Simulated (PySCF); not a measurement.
**C2H2BrF3 (2-bromo-1,1,1-trifluoroethane) at 4 levels**

We compute a comparison of 4 runs (B2PLYP/cc-pVDZ, BHLYP/cc-pVDZ, CAM-B3LYP/cc-pVDZ, wB97M-V/cc-pVDZ) of C2H2BrF3 (2-bromo-1,1,1-trifluoroethane). The job is set up through a Python script.

Program for the calculation: PySCF 2.14.0.

1 further run of the same task is left out (set aside as unsound or not needed).

## (1) The system as given

The species is C2H2BrF3 (8 atoms), meant as a singlet with charge 0. As SMILES, `FC(F)(F)CBr`. The C5–Br6 distance was set to 2.883 Å, away from the relaxed value. At this shape a bond of the SMILES string is far longer than usual.

Bond lengths: F1–C2 1.332 Å, C2–F3 1.332 Å, C2–F4 1.342 Å, C2–C5 1.510 Å, C5–H7 1.087 Å, C5–H8 1.087 Å. Angles: F1–C2–F3 108.0°, F1–C2–F4 107.6°, F1–C2–C5 112.4°, F3–C2–F4 107.6°, F3–C2–C5 112.5°, F4–C2–C5 108.5°, C2–C5–H7 108.9°, C2–C5–H8 108.9°, H7–C5–H8 110.3°. A long bond or contact: C5–Br6 2.883 Å.

## (2) A single-point energy at B2PLYP/cc-pVDZ (run 1)

input.py

```python
from pyscf import gto, dft, mp

mol = gto.M(
    atom=[
    ('F', (-0.461184, -1.834142, 0.619849)),
    ('C', (0.410426, -1.395812, -0.286961)),
    ('F', (1.569836, -1.173022, 0.329499)),
    ('F', (0.605966, -2.385402, -1.172471)),
    ('C', (-0.091674, -0.180182, -1.028491)),
    ('Br', (-0.560950, 2.058650, 0.726410)),
    ('H', (-1.029654, -0.429542, -1.518461)),
    ('H', (0.652206, 0.115508, -1.764191)),
],
    charge=0,
    max_memory=1860,
    spin=0,
    verbose=3,
    basis='cc-pvdz',
)

myscf = dft.RKS(mol)
myscf.xc = '0.53*HF + 0.47*B88, 0.73*LYP'
myscf.conv_tol = 1e-10
myscf.grids.level = 5
myscf.kernel()
if not myscf.converged:
    myscf = myscf.newton().run(myscf.mo_coeff, myscf.mo_occ)

pt = mp.MP2(myscf, frozen=14).run()
e_tot = myscf.e_tot + 0.27 * pt.e_corr
print('PT2 part  %.8f' % (0.27 * pt.e_corr))
print('Final energy', e_tot)
```

Run with:

```
OMP_NUM_THREADS=1 python input.py
```

Log:

```text
converged SCF energy = -2949.9629571141
E(RMP2) = -2951.13993785749  E_corr = -1.17698074339187
E(SCS-RMP2) = -2951.1038476018  E_corr = -1.14089048769837
PT2 part  -0.31778480
Final energy -2950.2807419148144
```

Run time: 45 s. Hardware: 1 thread of Intel Xeon at 2.70GHz, shared host; peak memory 0.59 GiB.

## (3) The energy at BHLYP/cc-pVDZ (run 2)

job.py

```python
from pyscf import gto, dft

mol = gto.M(
    atom=[
    ('F', (-0.461184, -1.834142, 0.619849)),
    ('C', (0.410426, -1.395812, -0.286961)),
    ('F', (1.569836, -1.173022, 0.329499)),
    ('F', (0.605966, -2.385402, -1.172471)),
    ('C', (-0.091674, -0.180182, -1.028491)),
    ('Br', (-0.560950, 2.058650, 0.726410)),
    ('H', (-1.029654, -0.429542, -1.518461)),
    ('H', (0.652206, 0.115508, -1.764191)),
],
    basis='cc-pvdz',
    verbose=4,
    max_memory=1860,
)

myscf = dft.RKS(mol, xc='bhandhlyp')
myscf.conv_tol = 1e-10
myscf.grids.level = 5
myscf.kernel()
if not myscf.converged:
    myscf = myscf.newton().run(myscf.mo_coeff, myscf.mo_occ)

e_tot = myscf.e_tot
print(f'total energy: {e_tot:.8f} hartree')
```

Run with:

```
OMP_NUM_THREADS=1 python job.py
```

Log:

```text
PySCF version 2.14.0

[... 80 lines left out ...]
converged SCF energy = -2950.83308331121
total energy: -2950.83308331 hartree
```

Wall time 39 s (1 thread of Intel Xeon at 2.70GHz, shared host); peak memory 0.59 GiB.

Run 3 isn't shown in full; the table further down has it.

## (4) A single-point energy at wB97M-V/cc-pVDZ (run 4)

calc.py

```python
from pyscf import gto, dft

mol = gto.Mole()
mol.atom = '''
F       -0.461184      -1.834142       0.619849
C        0.410426      -1.395812      -0.286961
F        1.569836      -1.173022       0.329499
F        0.605966      -2.385402      -1.172471
C       -0.091674      -0.180182      -1.028491
Br      -0.560950       2.058650       0.726410
H       -1.029654      -0.429542      -1.518461
H        0.652206       0.115508      -1.764191
'''
mol.charge = 0
mol.max_memory = 1860
mol.verbose = 3
mol.basis = 'cc-pvdz'
mol.build()

myscf = dft.RKS(mol, xc='wb97m-v')
myscf.conv_tol = 1e-10
myscf.grids.level = 5
myscf.nlcgrids.level = 1
myscf.kernel()
if not myscf.converged:
    myscf = myscf.newton().run(myscf.mo_coeff, myscf.mo_occ)

etot = myscf.e_tot
print('E = %.10f Eh' % etot)
```

Run with:

```
OMP_NUM_THREADS=1 python calc.py
```

Log:

```text
converged SCF energy = -2950.75417572603
E = -2950.7541757260 Eh
```

Wall time 4.1 min (1 thread of Intel Xeon at 2.70GHz, shared host); peak memory 0.6 GiB.

## (5) All runs side by side

| run | level | frozen core orbitals | nlc grid | energy (Eh) | dipole moment (D) | HOMO energy (eV) | LUMO energy (eV) | wall time |
| --- | --- | --- | --- | --- | --- | --- | --- | --- |
| 1 | B2PLYP/cc-pVDZ | 14 | – | -2950.280742 | 3.04 | -9.11 | -3.78 | 45 s |
| 2 | BHLYP/cc-pVDZ | – | – | -2950.833083 | 2.99 | -9.19 | -4.12 | 39 s |
| 3 | CAM-B3LYP/cc-pVDZ | – | – | -2951.014222 | 2.81 | -9.36 | -3.95 | 71 s |
| 4 | wB97M-V/cc-pVDZ | – | 1 | -2950.754176 | 2.86 | -10.29 | -3.04 | 4.1 min |

## (6) What came out

| quantity | value |
| --- | --- |
| run 4: total energy | -2950.75418 Eh |
| run 4: dipole moment | 2.86 D |
| run 4: HOMO energy | -10.29 eV |
| run 4: LUMO energy | -3.04 eV |
| run 4: HOMO–LUMO gap | 7.25 eV |

The dipole moment (its size) runs from 2.81 D (CAM-B3LYP/cc-pVDZ) to 3.04 D (B2PLYP/cc-pVDZ). A double hybrid's value is that of its SCF part. The HOMO–LUMO gap runs from 5.07 eV (BHLYP/cc-pVDZ) to 7.25 eV (wB97M-V/cc-pVDZ). Totals of different functionals can't be ranked against each other. All runs together took 6.6 min, the longest 4.1 min.
